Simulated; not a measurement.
**NdN: one candidate of a structure search**

The task: take a trial cell of NdN to zero force and stress.

Method: DFT PBE, scalar-relativistic, plane waves, PAW; 4f electrons in the core of a trivalent norm-conserving potential.

## (1) The structure to begin with

The structure is tetragonal, space group I4/mmm (No. 139). The conventional cell has a = 4.513 Å, b = 4.513 Å, c = 4.352 Å, α = 90.00°, β = 90.00°, γ = 90.00°. Nd (site symmetry 4/mmm) has 2 N at 2.18 Å in its first shell of neighbours. Around N (site symmetry 4/mmm) lie 2 Nd at 2.18 Å.

As a file:

```cif
data_structure
_symmetry_space_group_name_H-M 'P 1'
_symmetry_Int_Tables_number 1
_cell_length_a 3.8623
_cell_length_b 3.8623
_cell_length_c 3.8623
_cell_angle_alpha 108.506
_cell_angle_beta 108.506
_cell_angle_gamma 111.420
_cell_volume 44.31
loop_
_atom_site_label
_atom_site_type_symbol
_atom_site_fract_x
_atom_site_fract_y
_atom_site_fract_z
_atom_site_occupancy
Nd1 Nd 0.00000 0.00000 0.00000 1
N1 N 0.50000 0.50000 0.00000 1
```

A structure generator made this guess: random cell by space group and Wyckoff sites (I4/mmm, No. 139). Lengths come from tabulated atomic sizes and are only a guess.

## (2) Probe: one point on a coarse mesh

The input, input.yaml:

```yaml
crystal:
  lattice:
    - [-2.25637726, 2.25637726, 2.17594926]
    - [2.25637726, -2.25637726, 2.17594926]
    - [2.25637726, 2.25637726, -2.17594926]
  atoms:
    - { symbol: Nd, position: [0.0, 0.0, 0.0] }
    - { symbol: "N", position: [0.5, 0.5, 0.0] }
basis:
  ecutwfc: 660
kpoints:
  mp_grid: { grid: [6, 6, 6] }
hamiltonian:
  xc: pbe
  pseudopotentials:
    kind: paw
    paw: { Nd: "pseudopotentials/pbe/nc/lanthanide_3plus/Nd.nc.paw" }
scf:
  occupations: { method: gaussian, width: 0.1 }
  lower_state_search: "off"
output:
  forces: true
  stress: true
  eigenvalues: true
```

Run with:

```
dft run input.yaml --threads 1 --pin off --max-ram 2560MiB --backend cpu --events-out ev --progress --plain --runs-dir out
```

The program printed (excerpt; [...] marks lines left out):

```text
Warning: RAYON_NUM_THREADS=1 ignored (pool sized by the plan → 1); use --threads N
Nd: read from a norm-conserving record beside PAW files; such a site has no one-centre terms, and under a hybrid no exact exchange with its core (scaled_semilocal), whatever hamiltonian.pseudopotentials.frozen_core_exchange says
[...]
Pseudopotentials: kind: paw
Pseudopotential: Nd, nc, valence charge 11, recommended cutoff 653.07327 eV (normal), <dir>
Pseudopotential: N, paw, valence charge 5, recommended cutoff 420 eV (normal), N.paw
Functional definition: PBE
[...]
Crystal: 2 atoms, lattice volume = 44.313 Å³
Basis set: ecut = 660 eV, 1697 PW (Γ), exchange–correlation on 72×72×72 points (8 copies of the dense FFT grid, shifted against one another)
Bands: 12, of which v1, the nominal top of the filled ones, is band 8 counted from 1 (7 counted from 0)
Symmetry: 16 space group operations
Space group: I4/mmm (ITA 139), of the structure as read, at distance tolerance 3.5e-5 Å
k-points: 30 of 216
[...]
SCF iter   1: F=—  HF=-1425.204068 eV  |F-HF|=—  |Δ(HF+E_count)|=         —  Δρ=6.62e-2  dr2=2.92e0  ethr=3.10e-3  ⟨swp⟩=5.4  Hψ=1893  notcnv=0
[...]
SCF iter   7: F=-1424.693791 eV  HF=-1424.693791 eV  |F-HF|=1.27e-9  |Δ(HF+E_count)|=   7.20e-8  Δρ=2.45e-6  dr2=1.59e-9  ethr=3.61e-10  ⟨swp⟩=3.0  Hψ=1482  notcnv=0
[...]
SCF converged after 7 iterations
Free energy (F): -1424.693791 eV
[...]
E sigma→0 (E₀):  -1424.691399 eV
Entropy (-TS):   -0.004784 eV (-2.392 meV/atom)
Fermi energy:    10.053612 eV
[...]
--- Forces (eV/Å), atoms counted from 1 ---
  atom   1  Nd     0.00000000     0.00000000     0.00000000
  atom   2  N     -0.00000000     0.00000000     0.00000000
[...]
--- Stress (GPa, compression-positive) ---
      -11.543974       0.000000       0.000000
        0.000000     -11.543974      -0.000000
        0.000000       0.000000      34.526905
  P = ⅓ Tr σ = 3.8130 GPa (38.130 kbar)
--- Band table (eV; the first three rows and the last of 30) ---
  k-point 0: bands = ["-28.1998", "-9.3603", "-9.1676", "-9.1676", "-3.8285", "8.1674", "8.1674", "8.4787", "10.3533", "10.9070", "11.1461", "11.1461"]
[...]
```

Wall time 7.7 s (1 thread of Intel Xeon at 2.50GHz (Skylake/Cascade Lake), shared host); peak memory 0.33 GiB.

The probe gives pressure 3.8 GPa, largest force 0.00 eV/Å, gap on this mesh none (metal). A cheap, loose relaxation comes first.

## (3) A loose first relaxation

Edit input.yaml of step 2 so:

```diff
@@ -24 +24,6 @@
   eigenvalues: true
+relax:
+  adjacent_minimum: "off"
+  f_tol: 0.04
+  max_steps: 70
+  cell: { stress_tol: 0.4 }
```

Run with:

```
dft run input.yaml --threads 1 --pin off --max-ram 2560MiB --backend cpu --events-out ev --progress --plain --runs-dir out
```

The program printed:

```text
Warning: RAYON_NUM_THREADS=1 ignored (pool sized by the plan → 1); use --threads N
Nd: read from a norm-conserving record beside PAW files; such a site has no one-centre terms, and under a hybrid no exact exchange with its core (scaled_semilocal), whatever hamiltonian.pseudopotentials.frozen_core_exchange says
Engine: dft, x86_64-unknown-linux-gnu
[... 4 set-up lines as earlier in the session ...]
  parameter kappa = 0.804
  parameter beta = 0.06672455060314922
  exchange = pbe_x(kappa = kappa, mu = beta*pi^2/3)
  correlation = pbe_c(beta = beta)
Crystal: 2 atoms, lattice volume = 44.313 Å³
Basis set: ecut = 660 eV, 1697 PW (Γ), exchange–correlation on 72×72×72 points (8 copies of the dense FFT grid, shifted against one another)
Bands: 12, of which v1, the nominal top of the filled ones, is band 8 counted from 1 (7 counted from 0)
[... 2 set-up lines as earlier in the session ...]
k-points: 30 of 216
Non-local potential: Nd, projectors of the file, l = 0: 2, l = 1: 2, l = 2: 2, l = 3: 1
Non-local potential: N, projectors of the file, l = 0: 2, l = 1: 2, l = 2: 1
PAW form: soft (Blöchl's): semilocal exchange-correlation on the pseudo side does not see the compensation charge
PAW one-centre angular grid: N, 110 points (default); XC on 64 Gauss nodes
Initial density: superposition of atomic densities (chi_scale 0.1, normalization cell, long waves kept (reshape's long-wave potential 0.00 eV rms))
Initial wavefunctions: pseudopotential atomic-orbital guess
Functional: x = pbe(κ = 0.804, μ = 0.2195149727645171), c = pbe(β = 0.06672455060314922)
SCF iter   1: F=—  HF=-1425.204048 eV  |F-HF|=—  |Δ(HF+E_count)|=         —  Δρ=6.62e-2  dr2=2.92e0  ethr=3.10e-3  ⟨swp⟩=5.4  Hψ=1896  notcnv=0
preconditioner: auto → none  [insulator: Δε(μ)=0.220 eV  Ē_g=14.497 eV  σ=0.100 eV  W_gap=0.77  n_scr=12 (ndim 8)  ℏωp=20.9 eV  f_vac=0.000  D(μ)=0.51/eV (n_scr^D=0)  ε∞_Penn≈3.1]
SCF iter   2: F=—  HF=-1424.698435 eV  |F-HF|=—  |Δ(HF+E_count)|=   5.06e-1  Δρ=1.40e-2  dr2=8.16e-2  ethr=3.10e-3  ⟨swp⟩=2.6  Hψ=895  notcnv=0
SCF iter   3: F=—  HF=-1424.693652 eV  |F-HF|=—  |Δ(HF+E_count)|=   4.78e-3  Δρ=5.10e-3  dr2=1.52e-2  ethr=5.10e-4  ⟨swp⟩=2.2  Hψ=522  notcnv=0
SCF iter   4: F=—  HF=-1424.693728 eV  |F-HF|=—  |Δ(HF+E_count)|=   7.63e-5  Δρ=6.16e-4  dr2=1.58e-4  ethr=9.51e-5  ⟨swp⟩=2.3  Hψ=451  notcnv=0
SCF iter   5: F=—  HF=-1424.693786 eV  |F-HF|=—  |Δ(HF+E_count)|=   5.79e-5  Δρ=1.44e-4  dr2=5.40e-6  ethr=9.90e-7  ⟨swp⟩=2.2  Hψ=612  notcnv=0
SCF iter   6: F=—  HF=-1424.693791 eV  |F-HF|=—  |Δ(HF+E_count)|=   5.27e-6  Δρ=1.91e-5  dr2=5.68e-8  ethr=6.25e-10  ⟨swp⟩=5.4  Hψ=2319  notcnv=0
SCF iter   7: F=-1424.693791 eV  HF=-1424.693791 eV  |F-HF|=1.28e-9  |Δ(HF+E_count)|=   7.12e-8  Δρ=2.46e-6  dr2=1.60e-9  ethr=3.55e-10  ⟨swp⟩=3.0  Hψ=1482  notcnv=0
SCF 1 converged in 7 iterations: F = -1424.693791 eV  dr2 = 1.60e-9
relax step   1: F+E_penalty+E_count = -1424.69379120 eV  Δ(F+E_penalty+E_count) = +0.000e0 eV  max|allowed force component| = 1.578e-30 eV/Å  Δτ_max = 0.0000 Å  P = +3.813 GPa  Ω = 44.313 Å³  (7 SCF iters, dr2 threshold 1.00e-7 eV, accepted)
Crystal: 2 atoms, lattice volume = 43.664 Å³
Basis set: ecut = 660 eV, 1665 PW (Γ), exchange–correlation on 72×72×72 points (8 copies of the dense FFT grid, shifted against one another)
Initial density: handed on by an earlier stage of this run
Initial wavefunctions: those handed on with the density
iter 1 solved again at ethr=3.29e-4 eV; its pass at ethr=3.10e-3 eV (dr2=5.27e-2 eV) is discarded
SCF iter   1: F=—  HF=-1425.290323 eV  |F-HF|=—  |Δ(HF+E_count)|=         —  Δρ=1.16e-2  dr2=5.36e-2  ethr=3.29e-4  ⟨swp⟩=1.3  Hψ=2885  notcnv=0
preconditioner: auto → Kerker (q_TF=auto, 2.308 Å⁻¹)  [metal: Δε(μ)=0.048 eV  Ē_g=14.040 eV  σ=0.100 eV  W_gap=0.26  n_scr=12 (ndim 8)  ℏωp=21.0 eV  f_vac=0.000  D(μ)=0.91/eV (n_scr^D=0)]
SCF iter   2: F=—  HF=-1425.284149 eV  |F-HF|=—  |Δ(HF+E_count)|=   6.17e-3  Δρ=5.50e-3  dr2=1.04e-2  ethr=3.29e-4  ⟨swp⟩=1.1  Hψ=364  notcnv=0
SCF iter   3: F=—  HF=-1425.283764 eV  |F-HF|=—  |Δ(HF+E_count)|=   3.85e-4  Δρ=8.73e-4  dr2=2.75e-4  ethr=6.47e-5  ⟨swp⟩=2.1  Hψ=448  notcnv=0
SCF iter   4: F=—  HF=-1425.283943 eV  |F-HF|=—  |Δ(HF+E_count)|=   1.80e-4  Δρ=3.16e-4  dr2=3.84e-5  ethr=1.72e-6  ⟨swp⟩=2.1  Hψ=474  notcnv=0
SCF iter   5: F=—  HF=-1425.283957 eV  |F-HF|=—  |Δ(HF+E_count)|=   1.31e-5  Δρ=1.19e-4  dr2=7.58e-6  ethr=2.40e-7  ⟨swp⟩=2.0  Hψ=481  notcnv=0
SCF iter   6: F=—  HF=-1425.283956 eV  |F-HF|=—  |Δ(HF+E_count)|=   7.32e-7  Δρ=2.84e-5  dr2=5.00e-7  ethr=4.74e-8  ⟨swp⟩=2.3  Hψ=455  notcnv=0
SCF iter   7: F=-1425.283956 eV  HF=-1425.283956 eV  |F-HF|=1.03e-8  |Δ(HF+E_count)|=   1.59e-8  Δρ=6.03e-6  dr2=2.07e-8  ethr=1.25e-9  ⟨swp⟩=5.3  Hψ=1481  notcnv=0
SCF 2 converged in 7 iterations: F = -1425.283956 eV  dr2 = 2.07e-8
relax step   2: F+E_penalty+E_count = -1425.28395586 eV  Δ(F+E_penalty+E_count) = -5.902e-1 eV  max|allowed force component| = 1.085e-30 eV/Å  Δτ_max = 0.0000 Å  P = -3.376 GPa  Ω = 43.664 Å³  energy of the carried Pulay correction = +9.564e-6 eV  (7 SCF iters, dr2 threshold 2.00e-7 eV, accepted)
Crystal: 2 atoms, lattice volume = 40.845 Å³
Basis set: ecut = 660 eV, 1577 PW (Γ), exchange–correlation on 72×72×72 points (8 copies of the dense FFT grid, shifted against one another)
iter 1 solved again at ethr=2.16e-4 eV; its pass at ethr=3.10e-3 eV (dr2=3.45e-2 eV) is discarded
SCF iter   1: F=—  HF=-1425.875077 eV  |F-HF|=—  |Δ(HF+E_count)|=         —  Δρ=9.37e-3  dr2=3.51e-2  ethr=2.16e-4  ⟨swp⟩=1.2  Hψ=2905  notcnv=0
preconditioner: auto → none  [insulator: Δε(μ)=0.194 eV  Ē_g=14.264 eV  σ=0.100 eV  W_gap=0.53  n_scr=12 (ndim 8)  ℏωp=21.7 eV  f_vac=0.000  D(μ)=0.83/eV (n_scr^D=0)  ε∞_Penn≈3.3]
SCF iter   2: F=—  HF=-1425.870326 eV  |F-HF|=—  |Δ(HF+E_count)|=   4.75e-3  Δρ=2.77e-3  dr2=2.35e-3  ethr=2.16e-4  ⟨swp⟩=1.0  Hψ=361  notcnv=0
SCF iter   3: F=—  HF=-1425.870991 eV  |F-HF|=—  |Δ(HF+E_count)|=   6.65e-4  Δρ=8.20e-4  dr2=1.90e-4  ethr=1.47e-5  ⟨swp⟩=2.1  Hψ=469  notcnv=0
SCF iter   4: F=—  HF=-1425.871106 eV  |F-HF|=—  |Δ(HF+E_count)|=   1.15e-4  Δρ=1.75e-4  dr2=8.43e-6  ethr=1.19e-6  ⟨swp⟩=2.0  Hψ=462  notcnv=0
SCF iter   5: F=—  HF=-1425.871108 eV  |F-HF|=—  |Δ(HF+E_count)|=   1.27e-6  Δρ=4.88e-5  dr2=7.21e-7  ethr=5.27e-8  ⟨swp⟩=2.7  Hψ=604  notcnv=0
SCF iter   6: F=-1425.871108 eV  HF=-1425.871108 eV  |F-HF|=1.63e-8  |Δ(HF+E_count)|=   8.88e-8  Δρ=5.82e-6  dr2=1.81e-8  ethr=1.25e-9  ⟨swp⟩=6.1  Hψ=1821  notcnv=0
SCF 3 converged in 6 iterations: F = -1425.871108 eV  dr2 = 1.81e-8
relax step   3: F+E_penalty+E_count = -1425.87110763 eV  Δ(F+E_penalty+E_count) = -5.872e-1 eV  max|allowed force component| = 7.784e-30 eV/Å  Δτ_max = 0.0000 Å  P = -6.808 GPa  Ω = 40.845 Å³  energy of the carried Pulay correction = +1.121e-4 eV  (6 SCF iters, dr2 threshold 2.00e-7 eV, accepted)
[... 11 lines left out ...]
relax step   4: F+E_penalty+E_count = -1426.31908641 eV  Δ(F+E_penalty+E_count) = -4.480e-1 eV  max|allowed force component| = 2.761e-30 eV/Å  Δτ_max = 0.0000 Å  P = -5.217 GPa  Ω = 37.510 Å³  energy of the carried Pulay correction = +2.521e-4 eV  (6 SCF iters, dr2 threshold 2.00e-7 eV, accepted)
[... 12 lines left out ...]
relax step   5: F+E_penalty+E_count = -1426.61872032 eV  Δ(F+E_penalty+E_count) = -2.996e-1 eV  max|allowed force component| = 6.311e-30 eV/Å  Δτ_max = 0.0000 Å  P = -0.335 GPa  Ω = 34.540 Å³  energy of the carried Pulay correction = +3.820e-4 eV  (6 SCF iters, dr2 threshold 2.00e-7 eV, accepted)
[... 11 lines left out ...]
relax step   6: F+E_penalty+E_count = -1426.64687848 eV  Δ(F+E_penalty+E_count) = -2.816e-2 eV  max|allowed force component| = 1.262e-29 eV/Å  Δτ_max = 0.0000 Å  P = -0.019 GPa  Ω = 34.298 Å³  energy of the carried Pulay correction = +3.845e-4 eV  (6 SCF iters, dr2 threshold 2.00e-7 eV, accepted)
[... 13 lines left out ...]
relax step   7: F+E_penalty+E_count = -1426.64963530 eV  Δ(F+E_penalty+E_count) = -2.757e-3 eV  max|allowed force component| = 6.311e-30 eV/Å  Δτ_max = 0.0000 Å  P = +0.130 GPa  Ω = 34.298 Å³  stress off target by 5.87e-1 GPa  SCF on the basis re-selected at this cell (its energy is not comparable with the rows above)  (6 SCF iters)
[... 14 lines left out ...]
relax step   8: F+E_penalty+E_count = -1426.64982291 eV  Δ(F+E_penalty+E_count) = -1.876e-4 eV  max|allowed force component| = 1.233e-31 eV/Å  Δτ_max = 0.0000 Å  P = -0.010 GPa  Ω = 34.332 Å³  energy of the carried Pulay correction = -1.481e-6 eV  (6 SCF iters, dr2 threshold 2.00e-7 eV, accepted)
iter 1 solved again at ethr=5.33e-8 eV; its pass at ethr=3.10e-3 eV (dr2=8.52e-6 eV) is discarded
SCF iter   1: F=—  HF=-1426.649827 eV  |F-HF|=—  |Δ(HF+E_count)|=         —  Δρ=4.80e-6  dr2=1.99e-10  ethr=5.33e-8  ⟨swp⟩=4.1  Hψ=3108  notcnv=0
eigensolver tolerance schedule: the retry pair's looser diagonalisation over-reported the residual by 42761.67 of it (diagonalisation noise at 2.77 of the residual, at the tolerance the schedule requests for it); recorded, not acted on — ethr = c·dr2/N_el stays at c = 1.0e-1
preconditioner: auto → none  [insulator: Δε(μ)=0.110 eV  Ē_g=14.992 eV  σ=0.100 eV  W_gap=0.55  n_scr=8 (ndim 8)  ℏωp=23.7 eV  f_vac=0.000  D(μ)=0.33/eV (n_scr^D=0)  ε∞_Penn≈3.5]
SCF iter   2: F=—  HF=-1426.649826 eV  |F-HF|=—  |Δ(HF+E_count)|=   7.68e-7  Δρ=2.42e-6  dr2=7.20e-11  ethr=1.25e-12  ⟨swp⟩=4.0  Hψ=942  notcnv=0
iter 3 did not close the SCF: its close was put off for the readings that it lacked (scf_convergence_deferred on its scf_iter line)
SCF iter   3: F=-1426.649826 eV  HF=-1426.649826 eV  |F-HF|=3.64e-9  |Δ(HF+E_count)|=   1.59e-8  Δρ=1.04e-6  dr2=7.33e-12  ethr=1.00e-12  ⟨swp⟩=1.0  Hψ=360  notcnv=0
iter 4 did not close the SCF: its close was put off for the readings that it lacked (scf_convergence_deferred on its scf_iter line)
SCF iter   4: F=-1426.649826 eV  HF=-1426.649826 eV  |F-HF|=1.99e-10  |Δ(HF+E_count)|=   3.44e-9  Δρ=2.43e-7  dr2=4.62e-13  ethr=1.00e-12  ⟨swp⟩=1.0  Hψ=360  notcnv=0
iter 5 did not close the SCF: its close was put off for the readings that it lacked (scf_convergence_deferred on its scf_iter line)
SCF iter   5: F=-1426.649826 eV  HF=-1426.649826 eV  |F-HF|=3.18e-12  |Δ(HF+E_count)|=  1.96e-10  Δρ=4.28e-8  dr2=2.25e-13  ethr=1.00e-12  ⟨swp⟩=1.0  Hψ=360  notcnv=0
iter 6 did not close the SCF: its close was put off for the readings that it lacked (scf_convergence_deferred on its scf_iter line)
SCF iter   6: F=-1426.649826 eV  HF=-1426.649826 eV  |F-HF|=2.27e-13  |Δ(HF+E_count)|=  3.18e-12  Δρ=1.72e-8  dr2=6.52e-14  ethr=1.00e-12  ⟨swp⟩=1.0  Hψ=360  notcnv=0
SCF iter   7: F=-1426.649826 eV  HF=-1426.649826 eV  |F-HF|=0.00e0  |Δ(HF+E_count)|=    0.00e0  Δρ=5.88e-9  dr2=7.40e-15  ethr=1.00e-12  ⟨swp⟩=1.7  Hψ=883  notcnv=0
SCF 9 converged in 7 iterations: F = -1426.649826 eV  dr2 = 7.40e-15
relax step   9: F+E_penalty+E_count = -1426.64982580 eV  Δ(F+E_penalty+E_count) = -2.886e-6 eV  max|allowed force component| = 9.861e-32 eV/Å  Δτ_max = 0.0000 Å  P = -0.010 GPa  Ω = 34.332 Å³  stress off target by 2.82e-2 GPa  SCF on the basis re-selected at this cell (its energy is not comparable with the rows above)  (7 SCF iters)
basis re-selected at this cell: Δ(F+E_penalty+E_count) = -2.886e-6 eV, ΔP = -0.000 GPa vs the last step (what re-selecting the basis moved, of the pressure what is left beyond the Pulay correction that the steps carried, after the strain that the cell walked since its last selection, with what the two solves' SCF thresholds leave and, on support functions, any second-order correction that the steps lacked; it is no measure of the basis error at this ecutwfc). This SCF's stress stands 2.82e-2 GPa from its target on what of the cell is left free (relax.cell.stress_tol is 4.00e-1 GPa) and its largest allowed force component is 9.86e-32 eV/Å (relax.f_tol is 4.00e-2 eV/Å): within both
SCF converged after 7 iterations
Free energy (F): -1426.649826 eV
Harris-Foulkes:  -1426.649826 eV  (|F-HF|=0.00e0)
Internal energy: -1426.648168 eV  (E = F + TS)
E sigma→0 (E₀):  -1426.648997 eV
Entropy (-TS):   -0.001658 eV (-0.829 meV/atom)
Fermi energy:    11.890323 eV
--- Per-component energies (eV) ---
  E_band       = -20.586007
  E_kinetic    = 369.115650
  E_local      = -488.739023  (includes V_loc(G=0)·N_el)
  E_nonlocal   = 98.326220
  E_hartree    = 138.175637
  E_xc         = -315.531041
  E_vxc        = -257.377262  (∫ρ·V_xc dr)
  E_paw        = -126.570494  (= ΣΔE_a)
  E_vpaw       = -18.262872  (= ΣTr[D̂ρ^β])
  E_aug_tail   = 0.000004  (compensation charges beyond the density's cutoff)
  E_ewald      = -1101.425122
  E_smearing   = -0.001658  (= −TS)
  E_closure    = 0.000000  (closes the sum)
  Σ components = -1426.649826   (vs F -1426.649826, Δ=0.00e0)
--- Forces (eV/Å), atoms counted from 1 ---
  atom   1  Nd    -0.00000000     0.00000000     0.00000000
  atom   2  N     -0.00000000    -0.00000000     0.00000000
  max |Σ_I F_I| component: 2.71e-31 eV/Å
--- Stress (GPa, compression-positive) ---
       -0.028159       0.000000       0.000000
        0.000000      -0.028159       0.000000
        0.000000       0.000000       0.026161
  P = ⅓ Tr σ = -0.0101 GPa (-0.101 kbar)
--- Band table (eV; the first three rows and the last of 30) ---
  k-point 0: bands = ["-24.5648", "-5.1826", "-5.1826", "-5.1824", "-0.4612", "11.9261", "11.9261", "11.9276", "14.5758", "14.5758", "14.5784", "15.4251"]
  k-point 1: bands = ["-24.5158", "-5.6381", "-5.2962", "-5.2962", "0.0752", "10.0258", "11.6184", "11.6199", "13.5795", "16.0507", "16.0527", "16.2345"]
  k-point 2: bands = ["-24.4173", "-6.1732", "-5.5169", "-5.5166", "0.0397", "10.0504", "11.6403", "11.6422", "12.2460", "17.5246", "18.0111", "18.5767"]
  k-point 29: bands = ["-24.3677", "-6.3194", "-5.6245", "-5.6245", "-0.3971", "11.2900", "11.7348", "11.8147", "11.8147", "18.2369", "18.5794", "19.6500"]
--- Relaxed structure (7 steps of the walk, 7 accepted, 2 SCFs on fresh bases) ---
  F+E_penalty+E_count = -1426.64982580 eV   max|allowed force component| = 9.861e-32 eV/Å   (the final SCF, on the basis selected at the relaxed cell)
  cell:  # Å, volume = 34.3322 Å³
    - [-1.824249680373922, 1.824249680373922, 2.5791285037071527]
    - [1.824249680373922, -1.824249680373922, 2.5791285037071527]
    - [1.824249680373922, 1.824249680373922, -2.5791285037071527]
  atoms:
    - { symbol: Nd, position: [3.53714592194296e-34, 3.5469400703716046e-34, 1.0210920702204223e-36] }
    - { symbol: N, position: [0.5, 0.5, 3.036894285220215e-36] }
```

Wall time 58 s (1 thread of Intel Xeon at 2.50GHz (Skylake/Cascade Lake), shared host); peak memory 0.35 GiB.

The steps of the relaxation:

```
step  energy from step 1 (eV/cell)  largest force component (eV/Å)  pressure (GPa)  volume (Å³)
   1                        0.0000                          0.0000            3.81        44.31
   2                       -0.5902                          0.0000           -3.38        43.66
   3                       -1.1773                          0.0000           -6.81        40.85
   4                       -1.6253                          0.0000           -5.22        37.51
   5                       -1.9249                          0.0000           -0.33        34.54
   6                       -1.9531                          0.0000           -0.02        34.30
   7                       -1.9558                          0.0000            0.13        34.30
   8                       -1.9560                          0.0000           -0.01        34.33
   9                       -1.9560                          0.0000           -0.01        34.33
```

Step 1 is the start. Steps 7, 9 each repeat the geometry before them on a plane-wave basis chosen anew, so the energy can jump there without any move.

Lengths and angles in the start's conventional setting:

|  | before | after | change |
| --- | --- | --- | --- |
| a (Å) | 4.513 | 3.648 | -19.2 % |
| b (Å) | 4.513 | 3.648 | -19.2 % |
| c (Å) | 4.352 | 5.158 | +18.5 % |
| volume (Å³/atom) | 22.16 | 17.17 | -22.5 % |
| shortest distance (Å) | 2.176 | 2.579 | +18.5 % |
| space group (0.01 Å) | I4/mmm | Fm-3m | changed |

Forces and stress were held to the start's 16 operations: a distortion of lower symmetry was not tested.

(Continued in part 2 of 2.)
